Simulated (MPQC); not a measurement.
# One shape, several levels: FGaH2 (GaH2F)

We compute a comparison of 5 runs (HF/STO-3G, HF/def2-SVP, HF/def2-TZVP, B3LYP/6-31G*, PBE0/def2-SVP) of FGaH2 (GaH2F). 

The results are computed with MPQC 2.3.1.

**1. The molecule**

The species is FGaH2 (4 atoms), typed as a singlet with charge 0. SMILES: `[H][Ga]([H])[F]`. The shape comes from GFN2-xTB, which is rough for such elements, and wasn't checked as a minimum.

Bond lengths: Ga1–F4 1.732 Å, Ga1–H2 1.543 Å, Ga1–H3 1.543 Å. Angles: H2–Ga1–F4 115.6°, H3–Ga1–F4 115.6°, H2–Ga1–H3 128.8°.

**2. Energy and forces at HF/STO-3G (run 1)**

Contents of job.in:

```
% emacs should use -*- KeyVal -*- mode
molecule<Molecule>: (
    symmetry = c1
    unit = angstrom
    { atoms geometry } = {
        Ga [ 0.051230     0.085260     0.000790 ]
        H  [ 1.586900    -0.059960     0.013870 ]
        H  [ -0.797470     1.373580    -0.018980 ]
        F  [ -0.840670    -1.398880     0.004310 ]
    }
)
basis<GaussianBasisSet>: (
    name = "STO-3G"
    molecule = $:molecule
    basisdir = "."
    puream = yes
)
mpqc: (
    checkpoint = no
    savestate = no
    restart = no
    do_energy = yes
    do_gradient = yes
    optimize = no
    mole<CLHF>: (
        molecule = $:molecule
        basis = $:basis
        total_charge = 0
        memory = 1000000000
        print_evals = yes
        maxiter = 120
        value_accuracy = 1e-08
        guess_wavefunction<CLHF>: (
            molecule = $:molecule
            total_charge = 0
            memory = 1000000000
            value_accuracy = 1e-3
            basis<GaussianBasisSet>: (
                name = "STO-3G"
                molecule = $:molecule
            )
        )
    )
)
```

The basis set STO-3G is read from a file made from the Basis Set Exchange's data (not shown).

Command:

```console
$ mpqc -o job.out job.in
```

Log:

```text
MPQC: Massively Parallel Quantum Chemistry
                                   Version 2.3.1

  Using IntegralV3 by default for molecular integrals evaluation

      CLSCF::init: total charge = 0

      docc = [ 21 ]
      nbasis = 25

  CLSCF::init: total charge = 0

  docc = [ 21 ]
  nbasis = 25

  Molecular formula H2FGa

  MPQC options:
    matrixkit     = <ReplSCMatrixKit>
    restart       = no
    checkpoint    = no
    savestate     = no
    do_energy     = yes
    do_gradient   = yes
    optimize      = no
    write_pdb     = no
    print_mole    = yes
    print_timings = yes

  SCF::compute: energy accuracy = 1.0000000e-08

  nuclear repulsion energy =  110.1588368318

  integral intermediate storage = 167235 bytes
  integral cache = 999827565 bytes
  Projecting guess wavefunction into the present basis set

      SCF::compute: energy accuracy = 1.0000000e-03

      nuclear repulsion energy =  110.1588368318

      integral intermediate storage = 139701 bytes
      integral cache = 999855099 bytes
      Starting from core Hamiltonian guess

[... 8 lines left out ...]
      iter     4 energy = -2000.0600935112 delta = 9.08428e-03
[... 7 lines left out ...]
      total scf energy = -2000.0611866380
[... 14 lines left out ...]
  iter     4 energy = -2000.0612116653 delta = 3.19767e-04
[... 3 lines left out ...]
  iter     8 energy = -2000.0612159400 delta = 8.74553e-06
[... 3 lines left out ...]
  iter    12 energy = -2000.0612159300 delta = 5.28708e-07
[... 3 lines left out ...]
  iter    16 energy = -2000.0612159299 delta = 8.16321e-08
[... 3 lines left out ...]
  iter    20 energy = -2000.0612159304 delta = 2.76888e-08
[... 23 lines left out ...]
  Gradient of the MolecularEnergy:
[... 33 lines left out ...]
  Electronic basis:
    GaussianBasisSet:
      nbasis = 25
      nshell = 13
      nprim  = 39
      name = "STO-3G"
  SCF Parameters:
    maxiter = 120
    density_reset_frequency = 10
    level_shift = 0.000000

  CLSCF Parameters:
    charge = 0.0000000000
    ndocc = 21
    docc = [ 21 ]

                               CPU Wall
mpqc:                         0.20 0.20
  calc:                       0.19 0.19
    compute gradient:         0.07 0.07
      nuc rep:                0.00 0.00
      one electron gradient:  0.00 0.00
      overlap gradient:       0.00 0.00
      two electron gradient:  0.07 0.07
        contribution:         0.05 0.05
        setup:                0.01 0.01
    vector:                   0.12 0.12
[... 5 lines of this table left out ...]
        ao_gmat:              0.08 0.08
        init pmax:            0.00 0.00
        local data:           0.00 0.00
        setup:                0.00 0.00
        sum:                  0.00 0.00
        symm:                 0.00 0.00
[... 6 lines of this table left out ...]
          ao_gmat:            0.02 0.02
          init pmax:          0.00 0.00
          local data:         0.00 0.00
          setup:              0.00 0.00
          sum:                0.00 0.00
          symm:               0.00 0.00
  input:                      0.01 0.01
```

It took 0.28 s on 1 thread of Arm Neoverse V2, shared host.

**3. Energy and gradient at HF/def2-SVP (run 2)**

Contents of run.in:

```
molecule<Molecule>: (
    symmetry = c1
    unit = angstrom
    { atoms geometry } = {
        Ga [ 0.051230 0.085260 0.000790 ]
        H  [ 1.586900 -0.059960 0.013870 ]
        H  [ -0.797470 1.373580 -0.018980 ]
        F  [ -0.840670 -1.398880 0.004310 ]
    }
)
basis<GaussianBasisSet>: (
    name = "def2-SVP"
    molecule = $:molecule
    basisdir = "."
    puream = yes
)
mpqc: (
    checkpoint = no
    savestate = no
    restart = no
    do_energy = yes
    do_gradient = yes
    optimize = no
    mole<CLHF>: (
        molecule = $:molecule
        basis = $:basis
        total_charge = 0
        memory = 1000000000
        print_evals = yes
        maxiter = 120
        value_accuracy = 1e-08
        guess_wavefunction<CLHF>: (
            molecule = $:molecule
            total_charge = 0
            memory = 1000000000
            value_accuracy = 1e-3
            basis<GaussianBasisSet>: (
                name = "STO-3G"
                molecule = $:molecule
            )
        )
    )
)
```

The basis set def2-SVP is read from a file made from the Basis Set Exchange's data (not shown).

Command:

```console
$ mpqc -o run.out run.in
```

Log, cut to the lines that bear on the results:

```text
MPQC: Massively Parallel Quantum Chemistry
[...]
      CLSCF::init: total charge = 0
[...]
      nbasis = 25
[...]
      iter     1 energy = -1999.2297038850 delta = 5.28216e-01
[...]
  iter    14 energy = -2023.5471878514 delta = 1.29117e-08
[...]
  Gradient of the MolecularEnergy:
[... 33 lines left out ...]
  Electronic basis:
    GaussianBasisSet:
      nbasis = 56
      nshell = 24
      nprim  = 52
      name = "def2-SVP"
  SCF Parameters:
    maxiter = 120
    density_reset_frequency = 10
    level_shift = 0.000000
[...]
```

It took 2.7 s on 1 thread of Arm Neoverse V2, shared host; peak memory 0.15 GiB.

**4. Energy and gradient at HF/def2-TZVP (run 3)**

Contents of input.in:

```
molecule<Molecule>: (
   symmetry = c1
   unit = angstrom
   { atoms geometry } = {
      Ga [ 0.051230       0.085260       0.000790 ]
      H  [ 1.586900      -0.059960       0.013870 ]
      H  [ -0.797470       1.373580      -0.018980 ]
      F  [ -0.840670      -1.398880       0.004310 ]
   }
)
basis<GaussianBasisSet>: (
   name = "def2-TZVP"
   molecule = $:molecule
   basisdir = "."
   puream = yes
)
mpqc: (
   checkpoint = no
   savestate = no
   restart = no
   do_energy = yes
   do_gradient = yes
   optimize = no
   mole<CLHF>: (
      molecule = $:molecule
      basis = $:basis
      total_charge = 0
      memory = 1000000000
      print_evals = yes
      maxiter = 120
      value_accuracy = 1e-08
      guess_wavefunction<CLHF>: (
         molecule = $:molecule
         total_charge = 0
         memory = 1000000000
         value_accuracy = 1e-3
         basis<GaussianBasisSet>: (
            name = "3-21G"
            molecule = $:molecule
         )
      )
   )
)
```

The basis set def2-TZVP is read from a file made from the Basis Set Exchange's data (not shown).

Command:

```console
$ mpqc input.in > input.out
```

Log, cut to the lines that bear on the results:

```text
MPQC: Massively Parallel Quantum Chemistry
[...]
      CLSCF::init: total charge = 0
[...]
      nbasis = 36
[...]
      iter     1 energy = -2002.1548479955 delta = 4.13689e-01
[...]
  iter    13 energy = -2023.9251222397 delta = 2.53654e-08
[...]
  Gradient of the MolecularEnergy:
[... 33 lines left out ...]
  Electronic basis:
    GaussianBasisSet:
      nbasis = 91
      nshell = 35
      nprim  = 70
      name = "def2-TZVP"
  SCF Parameters:
    maxiter = 120
    density_reset_frequency = 10
    level_shift = 0.000000
[...]
```

It took 15 s on 1 thread of Arm Neoverse V2, shared host; peak memory 0.49 GiB.

Run 4 isn't shown in full; the table further down has it.

**5. Energy and forces at PBE0/def2-SVP (run 5)**

Contents of input.in:

```
molecule<Molecule>: (
   symmetry = c1
   unit = angstrom
   { atoms geometry } = {
      Ga [ 0.051230     0.085260     0.000790 ]
      H  [ 1.586900    -0.059960     0.013870 ]
      H  [ -0.797470     1.373580    -0.018980 ]
      F  [ -0.840670    -1.398880     0.004310 ]
   }
)
basis<GaussianBasisSet>: (
   name = "def2-SVP"
   molecule = $:molecule
   basisdir = "."
   puream = yes
)
mpqc: (
   checkpoint = no
   savestate = no
   restart = no
   do_energy = yes
   do_gradient = yes
   optimize = no
   mole<CLKS>: (
      molecule = $:molecule
      basis = $:basis
      total_charge = 0
      memory = 1000000000
      print_evals = yes
      maxiter = 120
      value_accuracy = 1e-08
      functional<SumDenFunctional>: (
         a0 = 0.25
         coefs = [ 0.75 1 ]
         funcs: [ <PBEXFunctional>: () <PBECFunctional>: () ]
      )
      integrator<RadialAngularIntegrator>: ( grid = xfine )
      guess_wavefunction<CLHF>: (
         molecule = $:molecule
         total_charge = 0
         memory = 1000000000
         value_accuracy = 1e-3
         basis<GaussianBasisSet>: (
            name = "STO-3G"
            molecule = $:molecule
         )
      )
   )
)
```

The basis set def2-SVP is read from a file made from the Basis Set Exchange's data (not shown).

Command:

```console
$ mpqc input.in > input.out
```

Log, cut to the lines that bear on the results:

```text
MPQC: Massively Parallel Quantum Chemistry
[...]
      CLSCF::init: total charge = 0
[...]
      nbasis = 25
[...]
      iter     3 energy = -2000.0551706810 delta = 3.17647e-02
[...]
  Integrated electron density error = -0.000029264321
  iter     9 energy = -2025.2398222542 delta = 1.40557e-05
  Integrated electron density error = -0.000029263710
[... 1 line left out ...]
  Integrated electron density error = -0.000029263675
  iter    11 energy = -2025.2398222595 delta = 5.04764e-07
  Integrated electron density error = -0.000029263666
[... 1 line left out ...]
  Integrated electron density error = -0.000029263666
  iter    13 energy = -2025.2398222593 delta = 1.59165e-08
[...]
  Integrated electron density error = -0.000029271290
[... 7 lines left out ...]
  Gradient of the MolecularEnergy:
[... 50 lines left out ...]
    Functional:
      Sum of Functionals:
        +0.2500000000000000 Hartree-Fock Exchange
        +0.7500000000000000
          Object of type PBEXFunctional
        +1.0000000000000000
          Object of type PBECFunctional
    Integrator:
      RadialAngularIntegrator:
        Pruned xfine grid employed
                                CPU  Wall
[...]
```

It took 18 s on 1 thread of Arm Neoverse V2, shared host; peak memory 0.15 GiB.

**6. The series**

```tsv
run	level	starting guess	integration grid	energy (Eh)	HOMO energy (eV)	LUMO energy (eV)	HOMO–LUMO gap (eV)	wall time
1	HF/STO-3G	STO-3G	–	-2000.061216	-7.58	5.08	12.66	0.28 s
2	HF/def2-SVP	STO-3G	–	-2023.547188	-12.20	1.25	13.44	2.7 s
3	HF/def2-TZVP	3-21G	–	-2023.925122	-12.21	1.12	13.33	15 s
4	B3LYP/6-31G* (spherical functions)	STO-3G	xfine	-2025.682800	-8.56	-1.77	6.79	15 s
5	PBE0/def2-SVP	STO-3G	xfine	-2025.239822	-8.81	-1.48	7.33	18 s
```

**7. What came out**

| quantity | value |
| --- | --- |
| run 5: total energy | -2025.23982 Eh |
| run 5: HOMO energy | -8.81 eV |
| run 5: LUMO energy | -1.48 eV |
| run 5: HOMO–LUMO gap | 7.33 eV |
| run 5: largest force on an atom | 0.724 eV/Å |

**Reading.** The HOMO–LUMO gap runs from 6.79 eV (B3LYP/6-31G*) to 13.44 eV (HF/def2-SVP). Totals of different functionals can't be ranked against each other. All runs together took 51 s, the longest 18 s.
